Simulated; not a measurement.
# 6 CH3Cl in a periodic box: molecular dynamics, part 3 of 3

Purpose: to see how the packed molecules move, order and perhaps react. The start is relaxed first. Runs: 270 steps of 0.5 fs under a Langevin thermostat at 250 K; 390 steps of 0.5 fs under a Langevin thermostat at 250 K. The molecules were packed at random to 0.911 g/cm³.

DFT PBE+D3(BJ), plane waves, PAW, scalar-relativistic, no spin polarisation.

**11. Snapshots as a file**

Extended XYZ, with forces in eV/Å:

```xyz
30
Lattice="8.203 0.000 0.000 0.000 8.203 0.000 0.000 0.000 8.203" Properties=species:S:1:pos:R:3:forces:R:3 pbc="T T T" time_fs=65.0 T=323 dE=-0.1449
C     2.428    3.796    2.996   -0.633   -0.484    0.167
Cl    1.807    3.838    4.686    0.182    0.226   -0.430
H     3.098    4.584    2.734    0.555    0.993    0.355
H     2.970    2.873    2.888    0.106   -0.579   -0.098
H     1.584    3.838    2.308   -0.221   -0.170   -0.006
C     2.078    6.432    7.226    1.472    0.979   -1.263
Cl    3.928    6.499    7.215   -0.720   -0.386   -0.172
H     1.770    5.968    8.126   -0.353   -0.638    0.893
H     1.825    7.485    7.171   -0.412    0.260    0.202
H     1.764    5.947    6.301    0.005   -0.307    0.145
C     3.644    7.620    2.224   -1.672    0.322    1.060
Cl    4.783    7.549    3.619   -0.108   -0.200   -0.409
H     3.317    8.672    2.103    0.366   -0.408   -0.113
H     3.987    7.201    1.288    0.692   -0.064   -0.063
H     2.734    7.044    2.539    0.610    0.307   -0.143
C     6.319    2.922    4.194    0.557   -0.122    0.227
Cl    6.337    4.041    5.628    0.308   -0.274   -0.651
H     5.786    3.393    3.387   -0.445    0.370   -0.285
H     7.319    2.648    3.801   -0.142    0.348    0.631
H     5.809    2.020    4.514   -0.161   -0.245    0.016
C     7.007    7.420    0.760   -0.248    0.376   -1.426
Cl    6.591    9.203    0.987    0.529   -0.921   -0.197
H     6.831    6.942    1.708   -0.441   -0.302    0.428
H     6.347    7.034   -0.094    0.860    0.413    1.255
H     8.080    7.276    0.508   -0.513    0.458   -0.063
C     4.022    1.860    6.836    0.996   -0.263   -0.553
Cl    3.541    2.596    8.356   -0.348    0.447    0.472
H     5.016    1.415    7.009   -0.097    0.219   -0.061
H     3.365    1.012    6.630   -0.270    0.321   -0.344
H     4.117    2.653    6.058   -0.452   -0.677    0.430
30
Lattice="8.203 0.000 0.000 0.000 8.203 0.000 0.000 0.000 8.203" Properties=species:S:1:pos:R:3:forces:R:3 pbc="T T T" time_fs=130.0 T=268 dE=-0.1519
C     2.782    3.853    3.190   -2.068   -0.896    0.637
Cl    1.875    3.814    4.791    0.373    0.072   -0.460
H     2.962    4.868    2.942   -0.099    1.096   -0.347
H     3.722    3.374    3.328    0.709   -0.765    0.080
H     2.056    3.322    2.527    0.985    0.458    0.090
C     2.114    6.081    7.410   -0.995    1.066   -0.626
Cl    3.865    6.123    7.179    0.099    0.000    0.175
H     1.774    5.367    8.143    0.255   -0.797    0.138
H     1.743    7.048    7.781    0.374    0.179   -0.068
H     1.629    5.933    6.424    0.265   -0.259    0.450
C     3.657    7.832    2.287   -1.340   -0.574   -0.297
Cl    4.634    7.488    3.718    0.461    0.052    0.227
H     2.895    8.582    2.581    0.253   -0.381   -0.261
H     4.210    8.187    1.414    0.367    0.124    0.260
H     3.183    6.855    2.009    0.111    0.827    0.122
C     6.361    2.827    4.129    0.562   -0.440    0.065
Cl    6.247    4.122    5.346    0.047    0.255   -0.120
H     6.156    3.164    3.117   -0.275    0.462   -0.153
H     7.396    2.431    4.102   -0.460    0.010    0.320
H     5.617    2.086    4.428    0.200   -0.313   -0.132
C     6.969    7.483    0.941   -0.343    0.754   -1.469
Cl    6.809    9.255    0.950    0.028    0.496    0.342
H     6.373    7.039    1.683   -0.603   -0.430    1.591
H     6.469    7.219    0.008    0.599   -0.461   -0.351
H     8.015    7.259    1.027    0.485   -0.427   -0.147
C     3.826    1.737    7.000   -0.002   -1.012    0.135
Cl    3.631    2.827    8.453    0.077   -0.812   -0.665
H     4.803    1.198    7.006   -0.385    0.667    0.326
H     3.045    0.924    6.950    0.367    0.953    0.334
H     3.750    2.388    6.136   -0.045    0.096   -0.194
30
Lattice="8.203 0.000 0.000 0.000 8.203 0.000 0.000 0.000 8.203" Properties=species:S:1:pos:R:3:forces:R:3 pbc="T T T" time_fs=195.0 T=249 dE=-0.0418
C     3.131    3.844    3.493   -1.012   -1.532   -1.088
Cl    1.922    3.620    4.782   -0.164   -0.212    0.454
H     2.747    4.694    2.952    0.243    0.425   -0.440
H     4.102    4.017    3.920    0.515    0.131    0.309
H     3.091    2.917    2.824    0.222    1.217    0.836
C     2.124    5.859    7.920    1.188    2.740   -0.638
Cl    3.741    5.849    7.111    0.156    0.460    0.046
H     2.112    4.962    8.440   -0.634   -1.761    0.967
H     2.120    6.755    8.594   -0.162   -0.707   -0.398
H     1.434    5.997    7.102   -0.625   -0.293   -0.048
C     3.805    8.195    2.238    0.171   -0.580    1.009
Cl    4.520    7.616    3.841    0.076    0.668   -0.329
H     2.824    8.600    2.505   -0.022   -0.136   -0.253
H     4.410    8.943    1.706    0.146   -0.248    0.412
H     3.786    7.218    1.760   -0.380    0.295   -0.709
C     6.523    2.752    4.220    0.515   -0.353    0.330
Cl    6.254    4.266    5.156    0.307    0.216   -0.248
H     6.084    2.821    3.210   -0.045    0.044    0.398
H     7.621    2.542    4.131   -0.762    0.290    0.161
H     6.030    2.014    4.871    0.151   -0.223   -0.641
C     7.120    7.581    0.967   -0.070   -1.131   -0.855
Cl    7.106    9.341    0.873    0.156    0.240   -0.002
H     6.384    7.227    1.688   -0.107    0.070    0.048
H     6.942    7.133   -0.033   -0.407    0.428    0.300
H     8.091    7.170    1.219    0.492    0.343    0.499
C     3.855    1.555    7.282    1.371   -0.718    1.214
Cl    3.693    2.926    8.384   -0.215    0.086    0.791
H     4.955    1.487    7.145   -0.641   -0.313   -0.378
H     3.442    0.614    7.689    0.183    0.306    0.079
H     3.303    1.851    6.449   -0.642    0.245   -1.829
```

On run 2: Against a set 250 K the second half averages 261 K with a spread of 23 K (in equilibrium 30 atoms would scatter by about 37 K, over a far longer run). Over the second half H atoms stand 1.0 Å (root mean square) from where they began, and the farthest move is 2.4 Å.

**12. What came out**

The summary covers parts 1 to 3.

```
                                    quantity                                    value
                     relaxation of the start                  2 moves, 0.788 eV lower
                               run 1: length                      270 steps of 0.5 fs
     run 1: temperature, first and last step                            242 and 257 K
             run 1: temperature, second half            mean 220 K, from 155 to 298 K
        run 1: potential energy, second half  +11 meV/atom from this run's first step
run 1: mean square displacement, second half            H 0.250, C 0.093, Cl 0.056 Å²
                               run 2: length                      390 steps of 0.5 fs
     run 2: temperature, first and last step                            242 and 249 K
             run 2: temperature, second half            mean 261 K, from 209 to 323 K
        run 2: potential energy, second half   -3 meV/atom from this run's first step
run 2: mean square displacement, second half              H 1.1, C 0.255, Cl 0.249 Å²
```

**Reading.** Mean temperatures of the second halves: 220 K, 261 K. In the last run: over the second half H atoms stand 1.0 Å (root mean square) from where they began, and the farthest move is 2.4 Å. 195 fs on 30 atoms is far too short and small for converged averages. The nuclei move classically, without zero-point motion, which matters most for hydrogen. Accuracy level and mesh were kept low to afford the steps.

Wall-clock times with 30 atoms in the input: PBE-D3(BJ) relaxation, 11 s; PBE-D3(BJ) dynamics run (2 runs), 11 to 15 min each. They ran on one thread of Arm Neoverse V1. Launch command: `dft run input.yaml --threads 1 --pin off --max-ram 3072MiB --backend cpu --events-out ev --progress --plain --runs-dir out`. Each time covers all that its run computed. The hosts were shared with other jobs. The program was a development build.
